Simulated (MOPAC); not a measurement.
**BSiNH3F (SMILES F[SiH]1BN1): PM6-D3**

What is the electrostatic solvation energy at fixed shape (COSMO, chloroform) of BSiNH3F at PM6-D3? 

The calculation is run with MOPAC 23.2.5.

4 further runs of the same task are left out: 1 that didn't finish, 3 set aside as unsound or not needed.

**1. Starting point**

BSiNH3F: 7 atoms, total charge 0, spin state singlet. As SMILES, `F[SiH]1BN1`. The coordinates come from a GFN2-xTB relaxation.

Bond lengths: F1–Si2 1.628 Å, Si2–B3 1.896 Å, Si2–N4 1.782 Å, B3–N4 1.375 Å, Si2–H5 1.451 Å, B3–H6 1.160 Å, N4–H7 1.007 Å. Some angles: F1–Si2–B3 121.3°, F1–Si2–N4 109.8°, B3–Si2–N4 43.8°, Si2–B3–N4 63.7°, Si2–N4–B3 72.5°, F1–Si2–H5 100.7°, B3–Si2–H5 135.2°, N4–Si2–H5 110.6°, Si2–B3–H6 159.6°, N4–B3–H6 136.7°.

**2. Energy and gradient at PM6-D3**

Contents of calc.mop:

```
PM6-D3 1SCF GRADIENTS SINGLET DISP AUX(PRECISION=6) T=10M THREADS=1
PM6-D3 gradient

F     -1.281150    -1.626020    -0.655760
Si    -0.883030    -0.069070    -0.395380
B      0.205250     0.436710     1.072250
N      0.864600     0.060240    -0.073560
H     -1.208870     0.511610    -1.684510
H      0.498770     0.771530     2.142920
H      1.804440    -0.085010    -0.405960
```

Command:

```
$ mopac calc.mop
```

calc.out:

```text
MOPAC v23.2.5
PM6-D3 CALCULATION RESULTS

 *  PM6-D3     - CORRECT DISPERSION USING D3 METHOD
 *  SINGLET    - SPIN STATE DEFINED AS A SINGLET
 *  1SCF       - DO 1 SCF AND THEN STOP
 *  THREADS=1  - MULTI-THREADING NOT USED
 *  AUX        - OUTPUT AUXILIARY INFORMATION
 *  GRADIENTS  - ALL GRADIENTS TO BE PRINTED
 *  DISP       - PRINT DISPERSION AND HYDROGEN BOND ENERGIES
PM6-D3 1SCF GRADIENTS SINGLET DISP AUX(PRECISION=6) T=10M THREADS=1
 PM6-D3 gradient

   ATOM   CHEMICAL          X               Y               Z
  NUMBER   SYMBOL      (ANGSTROMS)     (ANGSTROMS)     (ANGSTROMS)

     1       F         -1.28115000  *  -1.62602000  *  -0.65576000  *
     2      Si         -0.88303000  *  -0.06907000  *  -0.39538000  *
     3       B          0.20525000  *   0.43671000  *   1.07225000  *
     4       N          0.86460000  *   0.06024000  *  -0.07356000  *
     5       H         -1.20887000  *   0.51161000  *  -1.68451000  *
     6       H          0.49877000  *   0.77153000  *   2.14292000  *
     7       H          1.80444000  *  -0.08501000  *  -0.40596000  *

          CARTESIAN COORDINATES

    NO.       ATOM           X           Y           Z

     1         F         -1.2812     -1.6260     -0.6558
     2        Si         -0.8830     -0.0691     -0.3954
     3         B          0.2053      0.4367      1.0722
     4         N          0.8646      0.0602     -0.0736
     5         H         -1.2089      0.5116     -1.6845
     6         H          0.4988      0.7715      2.1429
     7         H          1.8044     -0.0850     -0.4060

           Empirical Formula: H3 N F Si B  =     7 atoms

      MOLECULAR POINT GROUP   :   C1

 SINGLET STATE CALCULATION

      RHF CALCULATION, NO. OF DOUBLY OCCUPIED LEVELS = 11

 -------------------------------------------------------------------------------
 PM6-D3 1SCF GRADIENTS SINGLET DISP AUX(PRECISION=6) T=10M THREADS=1
 PM6-D3 gradient

     1SCF WAS SPECIFIED, SO BFGS WAS NOT USED
     SCF FIELD WAS ACHIEVED

                              PM6-D3 CALCULATION

          FINAL HEAT OF FORMATION =        -45.66037 KCAL/MOL =    -191.04299 KJ/MOL

          TOTAL ENERGY            =     -18905.40957 KCAL/MOL = ELECTRONIC ENERGY + CORE-CORE REPULSION
          ENERGY OF ATOMS         =      18861.15196 KCAL/MOL
                              SUM =        -44.25762 KCAL/MOL
          DISPERSION ENERGY       =         -0.89709 KCAL/MOL
          H-BOND ENERGY           =         -0.01799 KCAL/MOL
          MM CORRECTION FOR >N-   =         -0.48768 KCAL/MOL
                              SUM =        -45.66037 KCAL/MOL = FINAL HEAT OF FORMATION

          TOTAL ENERGY            =       -819.81615 EV
          ELECTRONIC ENERGY       =      -1857.36666 EV
          CORE-CORE REPULSION     =       1037.55051 EV
          COSMO AREA              =        106.29 SQUARE ANGSTROMS
          COSMO VOLUME            =         93.83 CUBIC ANGSTROMS

          GRADIENT NORM           =         92.71955          =       35.04469 PER ATOM
          IONIZATION POTENTIAL    =          8.507626 EV
          HOMO LUMO ENERGIES (EV) =         -8.508 -0.562
          NO. OF FILLED LEVELS    =         11
          MOLECULAR WEIGHT        =         74.9243         POINT GROUP:  C1

          MOLECULAR DIMENSIONS (Angstroms)

            Atom       Atom       Distance
            H     6    H     5     4.19914
            H     7    F     1     3.07706
            H     7    H     5     1.70494

          SCF CALCULATIONS        =          1

          WALL-CLOCK TIME         =      0.016 SECONDS
          COMPUTATION TIME        =      0.014 SECONDS

          LARGEST ATOMIC GRADIENTS

          Atom     Label                     Cartesian Gradients           Cartesian Coordinates       |Gradient|
                                           X          Y          Z        X          Y          Z

             2      Si                 -18.069     36.900     37.109   -0.88303   -0.06907   -0.39538     55.364
             3       B                   3.696    -17.623    -46.616    0.20525    0.43671    1.07225     49.973
             4       N                   1.795     12.879     44.958    0.86460    0.06024   -0.07356     46.801
             1       F                   5.486    -14.241     -9.596   -1.28115   -1.62602   -0.65576     18.027
             6       H                  -3.022     -4.154    -14.517    0.49877    0.77153    2.14292     15.399
             5       H                   8.399     -9.826     -1.652   -1.20887    0.51161   -1.68451     13.031
             7       H                   1.715     -3.935     -9.686    1.80444   -0.08501   -0.40596     10.595

       FINAL  POINT  AND  DERIVATIVES

   PARAMETER     ATOM    TYPE            VALUE        GRADIENT
      1          1  F    CARTESIAN X    -1.281150      5.485958  KCAL/ANGSTROM
      2          1  F    CARTESIAN Y    -1.626020    -14.241158  KCAL/ANGSTROM
      3          1  F    CARTESIAN Z    -0.655760     -9.595552  KCAL/ANGSTROM
      4          2 Si    CARTESIAN X    -0.883030    -18.068752  KCAL/ANGSTROM
      5          2 Si    CARTESIAN Y    -0.069070     36.899908  KCAL/ANGSTROM
      6          2 Si    CARTESIAN Z    -0.395380     37.108551  KCAL/ANGSTROM
      7          3  B    CARTESIAN X     0.205250      3.695864  KCAL/ANGSTROM
      8          3  B    CARTESIAN Y     0.436710    -17.622592  KCAL/ANGSTROM
      9          3  B    CARTESIAN Z     1.072250    -46.616001  KCAL/ANGSTROM
     10          4  N    CARTESIAN X     0.864600      1.794898  KCAL/ANGSTROM
     11          4  N    CARTESIAN Y     0.060240     12.878862  KCAL/ANGSTROM
     12          4  N    CARTESIAN Z    -0.073560     44.958300  KCAL/ANGSTROM
     13          5  H    CARTESIAN X    -1.208870      8.398528  KCAL/ANGSTROM
     14          5  H    CARTESIAN Y     0.511610     -9.826281  KCAL/ANGSTROM
     15          5  H    CARTESIAN Z    -1.684510     -1.651799  KCAL/ANGSTROM
     16          6  H    CARTESIAN X     0.498770     -3.021543  KCAL/ANGSTROM
     17          6  H    CARTESIAN Y     0.771530     -4.153737  KCAL/ANGSTROM
     18          6  H    CARTESIAN Z     2.142920    -14.517353  KCAL/ANGSTROM
     19          7  H    CARTESIAN X     1.804440      1.715047  KCAL/ANGSTROM
     20          7  H    CARTESIAN Y    -0.085010     -3.935003  KCAL/ANGSTROM
     21          7  H    CARTESIAN Z    -0.405960     -9.686146  KCAL/ANGSTROM

   ATOM   CHEMICAL          X               Y               Z
  NUMBER   SYMBOL      (ANGSTROMS)     (ANGSTROMS)     (ANGSTROMS)

     1       F         -1.28115000  *  -1.62602000  *  -0.65576000  *
     2      Si         -0.88303000  *  -0.06907000  *  -0.39538000  *
     3       B          0.20525000  *   0.43671000  *   1.07225000  *
     4       N          0.86460000  *   0.06024000  *  -0.07356000  *
     5       H         -1.20887000  *   0.51161000  *  -1.68451000  *
     6       H          0.49877000  *   0.77153000  *   2.14292000  *
     7       H          1.80444000  *  -0.08501000  *  -0.40596000  *

                             CARTESIAN COORDINATES

   1    F       -1.281150000    -1.626020000    -0.655760000
   2   Si       -0.883030000    -0.069070000    -0.395380000
   3    B        0.205250000     0.436710000     1.072250000
   4    N        0.864600000     0.060240000    -0.073560000
   5    H       -1.208870000     0.511610000    -1.684510000
   6    H        0.498770000     0.771530000     2.142920000
   7    H        1.804440000    -0.085010000    -0.405960000

           Empirical Formula: H3 N F Si B  =     7 atoms

      MOLECULAR POINT GROUP   :   C1

                  EIGENVALUES
 -39.82860 -30.22457 -19.64673 -16.98003 -15.35181 -15.22885 -14.94704 -13.42991
 -11.84888 -11.52788  -8.50763  -0.56233   0.18317   0.46949   1.01875   1.63213
   1.89910   1.99761   2.24939   3.72201   3.92685   4.60473   5.44761   6.95328

              NET ATOMIC CHARGES AND DIPOLE CONTRIBUTIONS

  ATOM NO.   TYPE          CHARGE      No. of ELECS.   s-Pop       p-Pop       d-Pop
    1          F          -0.362823        7.3628     1.93631     5.42651
    2         Si           0.489341        3.5107     1.16910     1.41350     0.92806
    3          B          -0.052308        3.0523     1.10328     1.94903
    4          N          -0.396510        5.3965     1.50329     3.89322
    5          H           0.002910        0.9971     0.99709
    6          H           0.084588        0.9154     0.91541
    7          H           0.234802        0.7652     0.76520
 DIPOLE           X         Y         Z       TOTAL
 POINT-CHG.     0.680     2.672     0.473     2.797
 HYBRID         0.021    -1.202    -0.770     1.428
 SUM            0.700     1.469    -0.296     1.654

          ATOMIC ORBITAL ELECTRON POPULATIONS

     Atom    s        px        py        pz      x^2-y^2     xz        z^2       yz        xy
    1  F   1.93631   1.87053   1.67335   1.88264
    2 Si   1.16910   0.34058   0.31875   0.75416   0.23114   0.06312   0.24154   0.22788   0.16438
    3  B   1.10328   0.73974   0.42265   0.78664
    4  N   1.50329   1.22170   1.37979   1.29173
    5  H   0.99709
    6  H   0.91541
    7  H   0.76520

 *                    *
 * JOB ENDED NORMALLY *
 *                    *

 TOTAL JOB TIME:             0.02 SECONDS

 == MOPAC DONE ==
```

Run time: 0.06 s. Hardware: 1 thread of Intel Xeon Platinum 8259CL at 2.50GHz (Skylake/Cascade Lake), shared host.

**3. Energy and forces at PM6-D3 (COSMO chloroform)**

Contents of job.mop:

```
PM6-D3 DISP GRADIENTS EPS=4.71 1SCF AUX(PRECISION=6) THREADS=1
BFH3NSi charge 0
F[SiH]1BN1
F     -1.281150    -1.626020    -0.655760
Si    -0.883030    -0.069070    -0.395380
B      0.205250     0.436710     1.072250
N      0.864600     0.060240    -0.073560
H     -1.208870     0.511610    -1.684510
H      0.498770     0.771530     2.142920
H      1.804440    -0.085010    -0.405960
```

Command:

```
$ mopac job.mop
```

job.out:

```text
MOPAC v23.2.5
PM6-D3 CALCULATION RESULTS

 *  PM6-D3     - CORRECT DISPERSION USING D3 METHOD
 *  EPS=4.71   - USE COSMO IMPLICIT SOLVATION MODEL
 *  1SCF       - DO 1 SCF AND THEN STOP
 *  THREADS=1  - MULTI-THREADING NOT USED
 *  AUX        - OUTPUT AUXILIARY INFORMATION
 *  GRADIENTS  - ALL GRADIENTS TO BE PRINTED
 *  DISP       - PRINT DISPERSION AND HYDROGEN BOND ENERGIES
PM6-D3 DISP GRADIENTS EPS=4.71 1SCF AUX(PRECISION=6) THREADS=1
 BFH3NSi charge 0
 F[SiH]1BN1
   ATOM   CHEMICAL          X               Y               Z
  NUMBER   SYMBOL      (ANGSTROMS)     (ANGSTROMS)     (ANGSTROMS)

     1       F         -1.28115000  *  -1.62602000  *  -0.65576000  *
     2      Si         -0.88303000  *  -0.06907000  *  -0.39538000  *
     3       B          0.20525000  *   0.43671000  *   1.07225000  *
     4       N          0.86460000  *   0.06024000  *  -0.07356000  *
     5       H         -1.20887000  *   0.51161000  *  -1.68451000  *
     6       H          0.49877000  *   0.77153000  *   2.14292000  *
     7       H          1.80444000  *  -0.08501000  *  -0.40596000  *

          CARTESIAN COORDINATES

    NO.       ATOM           X           Y           Z

     1         F         -1.2812     -1.6260     -0.6558
     2        Si         -0.8830     -0.0691     -0.3954
     3         B          0.2053      0.4367      1.0722
     4         N          0.8646      0.0602     -0.0736
     5         H         -1.2089      0.5116     -1.6845
     6         H          0.4988      0.7715      2.1429
     7         H          1.8044     -0.0850     -0.4060

           Empirical Formula: H3 N F Si B  =     7 atoms

      MOLECULAR POINT GROUP   :   C1

      RHF CALCULATION, NO. OF DOUBLY OCCUPIED LEVELS = 11

 -------------------------------------------------------------------------------
 PM6-D3 DISP GRADIENTS EPS=4.71 1SCF AUX(PRECISION=6) THREADS=1
 BFH3NSi charge 0
 F[SiH]1BN1

     1SCF WAS SPECIFIED, SO BFGS WAS NOT USED
     SCF FIELD WAS ACHIEVED

                              PM6-D3 CALCULATION

          FINAL HEAT OF FORMATION =        -49.26664 KCAL/MOL =    -206.13160 KJ/MOL

          TOTAL ENERGY            =     -18909.01584 KCAL/MOL = ELECTRONIC ENERGY + CORE-CORE REPULSION + SOLVATION ENERGY
          ENERGY OF ATOMS         =      18861.15196 KCAL/MOL
                              SUM =        -47.86388 KCAL/MOL
          DISPERSION ENERGY       =         -0.89709 KCAL/MOL
          H-BOND ENERGY           =         -0.01799 KCAL/MOL
          MM CORRECTION FOR >N-   =         -0.48768 KCAL/MOL
                              SUM =        -49.26664 KCAL/MOL = FINAL HEAT OF FORMATION

          VAN DER WAALS AREA      =        106.29 SQUARE ANGSTROMS

          TOTAL ENERGY            =       -819.97253 EV
          ELECTRONIC ENERGY       =       -953.80287 EV
          CORE-CORE REPULSION     =        133.83033 EV

          DIELECTRIC ENERGY       =         -0.18011 EV
          COSMO AREA              =        106.29 SQUARE ANGSTROMS
          COSMO VOLUME            =         93.83 CUBIC ANGSTROMS

          GRADIENT NORM           =         84.65785          =       31.99766 PER ATOM
          IONIZATION POTENTIAL    =          8.533318 EV
          HOMO LUMO ENERGIES (EV) =         -8.533 -0.514
          NO. OF FILLED LEVELS    =         11
          MOLECULAR WEIGHT        =         74.9243         POINT GROUP:  C1

          MOLECULAR DIMENSIONS (Angstroms)

            Atom       Atom       Distance
            H     6    H     5     4.19914
            H     7    F     1     3.07706
            H     7    H     5     1.70494

          SCF CALCULATIONS        =          2

          WALL-CLOCK TIME         =      0.016 SECONDS
          COMPUTATION TIME        =      0.016 SECONDS

          LARGEST ATOMIC GRADIENTS

          Atom     Label                     Cartesian Gradients           Cartesian Coordinates       |Gradient|
                                           X          Y          Z        X          Y          Z

             2      Si                 -22.070     27.193     33.188   -0.88303   -0.06907   -0.39538     48.249
             3       B                   1.961    -15.982    -43.984    0.20525    0.43671    1.07225     46.839
             4       N                   7.919     12.996     42.415    0.86460    0.06024   -0.07356     45.063
             6       H                  -2.360     -4.091    -14.530    0.49877    0.77153    2.14292     15.278
             1       F                   7.141     -7.124     -7.782   -1.28115   -1.62602   -0.65576     12.739
             5       H                   7.452     -8.484     -0.946   -1.20887    0.51161   -1.68451     11.332
             7       H                  -0.043     -4.508     -8.362    1.80444   -0.08501   -0.40596      9.499

       FINAL  POINT  AND  DERIVATIVES

   PARAMETER     ATOM    TYPE            VALUE        GRADIENT
      1          1  F    CARTESIAN X    -1.281150      7.140600  KCAL/ANGSTROM
      2          1  F    CARTESIAN Y    -1.626020     -7.123961  KCAL/ANGSTROM
      3          1  F    CARTESIAN Z    -0.655760     -7.781569  KCAL/ANGSTROM
      4          2 Si    CARTESIAN X    -0.883030    -22.069669  KCAL/ANGSTROM
      5          2 Si    CARTESIAN Y    -0.069070     27.192941  KCAL/ANGSTROM
      6          2 Si    CARTESIAN Z    -0.395380     33.188143  KCAL/ANGSTROM
      7          3  B    CARTESIAN X     0.205250      1.960771  KCAL/ANGSTROM
      8          3  B    CARTESIAN Y     0.436710    -15.982342  KCAL/ANGSTROM
      9          3  B    CARTESIAN Z     1.072250    -43.984436  KCAL/ANGSTROM
     10          4  N    CARTESIAN X     0.864600      7.919468  KCAL/ANGSTROM
     11          4  N    CARTESIAN Y     0.060240     12.996479  KCAL/ANGSTROM
     12          4  N    CARTESIAN Z    -0.073560     42.415384  KCAL/ANGSTROM
     13          5  H    CARTESIAN X    -1.208870      7.451953  KCAL/ANGSTROM
     14          5  H    CARTESIAN Y     0.511610     -8.484239  KCAL/ANGSTROM
     15          5  H    CARTESIAN Z    -1.684510     -0.945666  KCAL/ANGSTROM
     16          6  H    CARTESIAN X     0.498770     -2.359660  KCAL/ANGSTROM
     17          6  H    CARTESIAN Y     0.771530     -4.091192  KCAL/ANGSTROM
     18          6  H    CARTESIAN Z     2.142920    -14.530195  KCAL/ANGSTROM
     19          7  H    CARTESIAN X     1.804440     -0.043463  KCAL/ANGSTROM
     20          7  H    CARTESIAN Y    -0.085010     -4.507687  KCAL/ANGSTROM
     21          7  H    CARTESIAN Z    -0.405960     -8.361660  KCAL/ANGSTROM

   ATOM   CHEMICAL          X               Y               Z
  NUMBER   SYMBOL      (ANGSTROMS)     (ANGSTROMS)     (ANGSTROMS)

     1       F         -1.28115000  *  -1.62602000  *  -0.65576000  *
     2      Si         -0.88303000  *  -0.06907000  *  -0.39538000  *
     3       B          0.20525000  *   0.43671000  *   1.07225000  *
     4       N          0.86460000  *   0.06024000  *  -0.07356000  *
     5       H         -1.20887000  *   0.51161000  *  -1.68451000  *
     6       H          0.49877000  *   0.77153000  *   2.14292000  *
     7       H          1.80444000  *  -0.08501000  *  -0.40596000  *

                             CARTESIAN COORDINATES

   1    F       -1.281150000    -1.626020000    -0.655760000
   2   Si       -0.883030000    -0.069070000    -0.395380000
   3    B        0.205250000     0.436710000     1.072250000
   4    N        0.864600000     0.060240000    -0.073560000
   5    H       -1.208870000     0.511610000    -1.684510000
   6    H        0.498770000     0.771530000     2.142920000
   7    H        1.804440000    -0.085010000    -0.405960000

           Empirical Formula: H3 N F Si B  =     7 atoms

      MOLECULAR POINT GROUP   :   C1

                  EIGENVALUES
 -39.91558 -30.05334 -19.48964 -17.05424 -15.57926 -15.45203 -15.04732 -13.50252
 -11.79726 -11.43828  -8.53332  -0.51354   0.17326   0.49196   1.03998   1.58686
   1.92019   2.02374   2.32777   3.73266   3.96922   4.56585   5.47523   7.19086

              NET ATOMIC CHARGES AND DIPOLE CONTRIBUTIONS

  ATOM NO.   TYPE          CHARGE      No. of ELECS.   s-Pop       p-Pop       d-Pop
    1          F          -0.393646        7.3936     1.93597     5.45768
    2         Si           0.473266        3.5267     1.16983     1.42119     0.93572
    3          B          -0.050182        3.0502     1.09703     1.95316
    4          N          -0.370501        5.3705     1.49908     3.87142
    5          H           0.001408        0.9986     0.99859
    6          H           0.082750        0.9173     0.91725
    7          H           0.256906        0.7431     0.74309
 DIPOLE           X         Y         Z       TOTAL
 POINT-CHG.     1.244     2.910     0.553     3.213
 HYBRID        -0.139    -1.182    -0.879     1.480
 SUM            1.104     1.728    -0.326     2.076

          ATOMIC ORBITAL ELECTRON POPULATIONS

     Atom    s        px        py        pz      x^2-y^2     xz        z^2       yz        xy
    1  F   1.93597   1.87769   1.69064   1.88935
    2 Si   1.16983   0.33983   0.31249   0.76887   0.23151   0.06342   0.25353   0.22337   0.16389
    3  B   1.09703   0.73327   0.43230   0.78758
    4  N   1.49908   1.23124   1.35928   1.28089
    5  H   0.99859
    6  H   0.91725
    7  H   0.74309

 *                    *
 * JOB ENDED NORMALLY *
 *                    *

 TOTAL JOB TIME:             0.02 SECONDS

 == MOPAC DONE ==
```

Run time: 0.06 s. Hardware: 1 thread of Intel Xeon Platinum 8259CL at 2.50GHz (Skylake/Cascade Lake), shared host.

**4. What came out**

Level: PM6-D3.

| quantity | value |
| --- | --- |
| gas phase: total energy | -30.12769 Eh |
| gas phase: dipole moment | 1.65 D |
| gas phase: HOMO energy | -8.51 eV |
| gas phase: LUMO energy | -0.56 eV |
| gas phase: HOMO–LUMO gap | 7.95 eV |
| gas phase: dispersion energy | -3.75 kJ/mol |
| gas phase: heat of formation at this unrelaxed shape | -45.7 kcal/mol |
| gas phase: largest force on an atom | 2.401 eV/Å |
| COSMO, chloroform: total energy | -30.13343 Eh |
| COSMO, chloroform: dipole moment | 2.08 D |
| COSMO, chloroform: HOMO energy | -8.53 eV |
| COSMO, chloroform: LUMO energy | -0.51 eV |
| COSMO, chloroform: HOMO–LUMO gap | 8.02 eV |
| COSMO, chloroform: dispersion energy | -3.75 kJ/mol |
| COSMO, chloroform: heat of formation at this unrelaxed shape | -49.3 kcal/mol |
| COSMO, chloroform: largest force on an atom | 2.092 eV/Å |
| energy change from gas to solvent at fixed shape | -0.156 eV |

What this shows: The solvent model (COSMO, chloroform) lowers the energy by 0.16 eV (−3.6 kcal/mol) at the same shape. It holds the electrostatic part alone, without cavity or dispersion terms. The largest force (COSMO, chloroform) is 2.09 eV/Å: the shape isn't a stationary point for this species at this level. The largest force (gas phase) is 2.40 eV/Å: the shape isn't a stationary point for this species at this level.
